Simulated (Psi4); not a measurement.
# C3F6 (hexafluoropropylene) at M06-2X/def2-TZVP (density fitting)

Aim: the vertical ionisation energy of C3F6 (hexafluoropropylene) at M06-2X/def2-TZVP (density fitting), from 2 runs. 

The calculation is run with Psi4 1.11.

## (1) The system as given

C3F6: 9 atoms, total charge 0, spin state singlet. As SMILES, `FC(F)=C(F)C(F)(F)F`. The shape is that of a PBE0-D4/def2-TZVP optimisation.

Bond lengths: F1–C2 1.301 Å, C2–F3 1.303 Å, C2–C4 1.326 Å, C4–F5 1.331 Å, C4–C6 1.496 Å, C6–F7 1.336 Å, C6–F8 1.336 Å, C6–F9 1.328 Å. Some angles: F1–C2–F3 112.0°, F1–C2–C4 125.6°, F3–C2–C4 122.4°, C2–C4–F5 119.2°, C2–C4–C6 127.4°, F5–C4–C6 113.4°, C4–C6–F7 110.5°, C4–C6–F8 110.5°, C4–C6–F9 111.9°, F7–C6–F8 107.1°.

## (2) Energy and gradient at M06-2X/def2-TZVP (density fitting)

Contents of c3f6.xyz:

```xyz
9
C3F6
F      2.023520    -0.271130     0.593250
C      1.311770    -0.079850    -0.478440
F      2.048190    -0.035240    -1.552840
C     -0.006940     0.057990    -0.514960
F     -0.607110     0.248910    -1.687470
C     -0.955770     0.025720     0.641250
F     -1.850240    -0.954150     0.485310
F     -1.637730     1.171760     0.718770
F     -0.325700    -0.164010     1.795120
```

Contents of c3f6.py:

```python
import psi4

psi4.set_memory(2200000000)
psi4.set_num_threads(1)
psi4.set_output_file('output.dat', False)

with open('c3f6.xyz') as f:
    atoms = ''.join(f.readlines()[2:])
geom = psi4.geometry('0 1\n' + atoms + 'symmetry c1')

psi4.set_options({
    'basis': 'def2-TZVP',
    'puream': True,
    'e_convergence': 1e-09,
    'd_convergence': 1e-08,
    'scf_type': 'df',
    'dft_radial_points': 99,
    'dft_spherical_points': 590,
})

e_tot, wfn = psi4.gradient('M06-2X', molecule=geom, return_wfn=True)
psi4.oeprop(wfn, 'WIBERG_LOWDIN_INDICES', 'DIPOLE', 'LOWDIN_CHARGES')
print('gradient / Eh bohr^-1')
print(e_tot.np.round(6))
print(f'energy = {wfn.energy():.10f} Eh')
```

Started as:

```
$ python c3f6.py
```

output.dat:

```text
[...]
  Running in c1 symmetry.
[...]
  Nuclear repulsion =  512.614789638362709
[...]
  Multiplicity = 1
[...]
  Nalpha       = 36
  Nbeta        = 36
[...]
    Number of basis functions: 279
[...]
   @DF-RKS iter   1:  -713.29352324750107   -1.55762e-01   2.07000e-03 DIIS/ADIIS
[...]
   @DF-RKS iter  11:  -713.40386546683840   -9.84528e-11   8.54174e-09 DIIS
[...]
    Orbital Energies [Eh]
    ---------------------
    Doubly Occupied:
       1A    -25.328518     2A    -25.326656     3A    -25.306700
       4A    -25.302342     5A    -25.299322     6A    -25.299307
       7A    -10.830049     8A    -10.761013     9A    -10.675216
      10A     -1.495334    11A     -1.487201    12A     -1.427937
      13A     -1.417498    14A     -1.401728    15A     -1.395576
      16A     -0.956150    17A     -0.857419    18A     -0.786390
      19A     -0.745422    20A     -0.731713    21A     -0.719343
      22A     -0.707986    23A     -0.678731    24A     -0.677279
      25A     -0.614210    26A     -0.597821    27A     -0.595561
      28A     -0.593112    29A     -0.589052    30A     -0.582409
      31A     -0.573787    32A     -0.552997    33A     -0.550836
      34A     -0.535838    35A     -0.493658    36A     -0.358836
[...]
  @DF-RKS Final Energy:  -713.40386546683840
   => Energetics <=
    Nuclear Repulsion Energy =            512.6147896383627085
    One-Electron Energy =               -2008.1951810925120299
    Two-Electron Energy =                 820.0543821140971659
    DFT Exchange-Correlation Energy =     -37.8778561267861846
    Empirical Dispersion Energy =           0.0000000000000000
    VV10 Nonlocal Energy =                  0.0000000000000000
    Total Energy =                       -713.4038654668383970
[...]
  -Total Gradient:
     Atom            X                  Y                   Z
    ------   -----------------  -----------------  -----------------
       1       -0.000542518388     0.000170890693    -0.001078852164
       2        0.005805594848    -0.000562046142    -0.000252227431
       3       -0.000460481891    -0.000010243227     0.000520316489
       4       -0.005695874395     0.000474277587     0.000941777309
       5        0.000741172745    -0.000110587012     0.000337218961
       6        0.002510516738    -0.000029286449    -0.002059437288
       7       -0.001449341491    -0.001493428911    -0.000085753205
       8       -0.001128784453     0.001735433976     0.000268840255
       9        0.000136430791    -0.000155670434     0.001359767531
[...]
 Multipole Moments:
 ------------------------------------------------------------------------------------
     Multipole            Electronic (a.u.)      Nuclear  (a.u.)        Total (a.u.)
 ------------------------------------------------------------------------------------
 L = 1.  Multiply by 2.5417464519 to convert [e a0] to [Debye]
 Dipole X            :          0.1823174            0.2371042            0.4194216
 Dipole Y            :         -0.0379979            0.0026219           -0.0353759
 Dipole Z            :          0.1758003           -0.2391986           -0.0633983
 Magnitude           :                                                    0.4256587
[...]
```

On the terminal:

```text
gradient / Eh bohr^-1
[[-5.430e-04  1.710e-04 -1.079e-03]
 [ 5.806e-03 -5.620e-04 -2.520e-04]
 [-4.600e-04 -1.000e-05  5.200e-04]
 [-5.696e-03  4.740e-04  9.420e-04]
 [ 7.410e-04 -1.110e-04  3.370e-04]
 [ 2.511e-03 -2.900e-05 -2.059e-03]
 [-1.449e-03 -1.493e-03 -8.600e-05]
 [-1.129e-03  1.735e-03  2.690e-04]
 [ 1.360e-04 -1.560e-04  1.360e-03]]
energy = -713.4038654668 Eh
```

Run time: 1.8 min. Hardware: 1 thread of AMD EPYC 9R45 (Zen 5), shared host; peak memory 1.7 GiB.

## (3) The doublet cation at the same level

Contents of run.py:

```python
import psi4

psi4.set_memory('2200 MB')
psi4.set_num_threads(1)
psi4.set_output_file('run.log', False)

geom = psi4.geometry("""
1 2
F      3.82389861    -0.51236144     1.12108002
C      2.47888604    -0.15089463    -0.90412057
F      3.87051815    -0.06659395    -2.93444232
C     -0.01311470     0.10958522    -0.97313337
F     -1.14727163     0.47037173    -3.18885614
C     -1.80614354     0.04860376     1.21178688
F     -3.49644686    -1.80308218     0.91710299
F     -3.09486117     2.21430548     1.35827845
F     -0.61548380    -0.30993398     3.39228516
units bohr
symmetry c1
no_reorient
no_com
""")

psi4.set_options({
    'reference': 'uks',
    'puream': True,
    'e_convergence': 1e-09,
    'd_convergence': 1e-08,
    'scf_type': 'df',
    'dft_radial_points': 99,
    'dft_spherical_points': 590,
    'maxiter': 100,
})

e, wfn = psi4.gradient('m06-2x/def2-TZVP', return_wfn=True)
psi4.oeprop(wfn, 'MAYER_INDICES', 'LOWDIN_CHARGES', 'QUADRUPOLE', title='M06-2X')
print('gradient / Eh bohr^-1')
print(e.np.round(6))
print(f'energy = {wfn.energy():.10f} Eh')
```

Started as:

```
$ python run.py
```

run.log, cut to the lines that bear on the results:

```text
[...]
  Running in c1 symmetry.
[...]
  Nuclear repulsion =  512.614790003591224
[...]
  Multiplicity = 2
[...]
  Nalpha       = 36
  Nbeta        = 35
[...]
    Number of basis functions: 279
[...]
   @DF-UKS iter   1:  -712.88930998168303    2.48452e-01   1.99186e-03 DIIS/ADIIS
[...]
   @DF-UKS iter  15:  -712.99572867618497   -1.51203e-11   5.64760e-09 DIIS
[...]
   @S^2 Observed:                7.531341773E-01
[...]
  @DF-UKS Final Energy:  -712.99572867618497
   => Energetics <=
    Nuclear Repulsion Energy =            512.6147900035912244
    One-Electron Energy =               -1990.6165924348670160
    Two-Electron Energy =                 802.6638385524034902
    DFT Exchange-Correlation Energy =     -37.6577647973126730
    Empirical Dispersion Energy =           0.0000000000000000
    VV10 Nonlocal Energy =                  0.0000000000000000
    Total Energy =                       -712.9957286761849673
  UHF NO Occupations:
  HONO-2 :   34  A 1.9996839
  HONO-1 :   35  A 1.9995737
[...]
  -Total Gradient:
     Atom            X                  Y                   Z
    ------   -----------------  -----------------  -----------------
       1        0.038134208081    -0.008022703519     0.037379732075
       2       -0.162040958855     0.015844973194     0.005373529326
       3        0.035826075820     0.000461227114    -0.036889659780
       4        0.112519173349    -0.018065833326     0.060146751187
       5       -0.034034946078     0.008902549775    -0.049155273157
       6        0.053225439209     0.000639148614    -0.054414176866
       7       -0.020708638355    -0.009146993111     0.009366836132
       8       -0.018704553217     0.010799961466     0.011541852417
       9       -0.004288559195    -0.001393825364     0.016603174630
[...]
 Multipole Moments:
 ------------------------------------------------------------------------------------
[...]
```

Standard output:

```text
gradient / Eh bohr^-1
[[ 0.038134 -0.008023  0.03738 ]
 [-0.162041  0.015845  0.005374]
 [ 0.035826  0.000461 -0.03689 ]
 [ 0.112519 -0.018066  0.060147]
 [-0.034035  0.008903 -0.049155]
 [ 0.053225  0.000639 -0.054414]
 [-0.020709 -0.009147  0.009367]
 [-0.018705  0.0108    0.011542]
 [-0.004289 -0.001394  0.016603]]
energy = -712.9957286762 Eh
```

It took 4.1 min on 1 thread of AMD EPYC 9R45 (Zen 5), shared host; peak memory 1.7 GiB.

## (4) Results

Level: M06-2X/def2-TZVP (density fitting).

| quantity | value |
| --- | --- |
| singlet C3F6: total energy | -713.40387 Eh |
| singlet C3F6: dipole moment | 1.08 D |
| singlet C3F6: HOMO energy | -9.76 eV |
| singlet C3F6: LUMO energy | 0.50 eV |
| singlet C3F6: HOMO–LUMO gap | 10.27 eV |
| singlet C3F6: largest force on an atom | 0.300 eV/Å |
| doublet cation: total energy | -712.99573 Eh |
| doublet cation: HOMO energy (highest over α and β) | -18.31 eV |
| doublet cation: LUMO energy (lowest over α and β) | -12.31 eV |
| doublet cation: ⟨S²⟩ | 0.753 |
| doublet cation: largest force on an atom | 8.377 eV/Å |
| vertical ionisation energy (to the doublet cation) | 11.106 eV |

**Reading.** Removing an electron at fixed nuclei costs 11.11 eV (256 kcal/mol). The largest force (singlet C3F6) is 0.30 eV/Å: the shape isn't a stationary point for this species at this level. −ε(HOMO) before ionisation, 9.76 eV, is 1.34 eV below this ionisation energy.
